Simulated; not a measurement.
# ScAl: the cost of one run

Method: DFT PBE, scalar-relativistic, plane waves, PAW.

2 further runs of the same task are left out: 2 set aside as unsound or not needed.

### Step 1. The starting structure

The structure is cubic, space group Pm-3m (No. 221). Conventional cell: a = 3.383 Å, b = 3.383 Å, c = 3.383 Å, α = 90.00°, β = 90.00°, γ = 90.00°. Sc (site symmetry m-3m) has 8 Al at 2.93 Å as nearest neighbours. Al (site symmetry m-3m) has 8 Sc at 2.93 Å as nearest neighbours.

As a file:

```xyz
2
Lattice="3.3827 0.0000 0.0000 0.0000 3.3827 0.0000 0.0000 0.0000 3.3827" Properties=species:S:1:pos:R:3 pbc="T T T"
Sc    1.6914    1.6914    1.6914
Al    0.0000    0.0000    0.0000
```

It goes back to an entry of the Materials Project, which need not be the stable form.

This cell was relaxed beforehand with the same method: volume 19.35 Å³/atom, gap on the mesh none (metal).

### Step 2. The reference run: elastic constants

input.yaml reads:

```yaml
crystal:
  lattice:
    - [3.3827227782, 0.0, 0.0]
    - [0.0, 3.3827227782, 0.0]
    - [0.0, 0.0, 3.3827227782]
  atoms:
    - { symbol: Sc, position: [0.5, 0.5, 0.5] }
    - { symbol: Al, position: [0.0, 0.0, 0.0] }
basis:
  ecutwfc: 420
kpoints:
  mp_grid: { grid: [12, 12, 12] }
hamiltonian:
  xc: pbe
scf:
  occupations: { method: fermi_dirac, width: 0.15 }
output:
  forces: true
  stress: true
  eigenvalues: true
elastic:
  mode: relaxed_ion
  stencil: two_point
```

Run with:

```sh
$ dft run input.yaml --threads 1 --pin off --max-ram 3072MiB --backend cpu --events-out ev --progress --plain --runs-dir out
```

Q: Estimate wall time and peak memory on 1 thread of AMD EPYC 9R45 (Zen 5), shared host.

About 9.4 s, with a peak of 0.51 GiB.
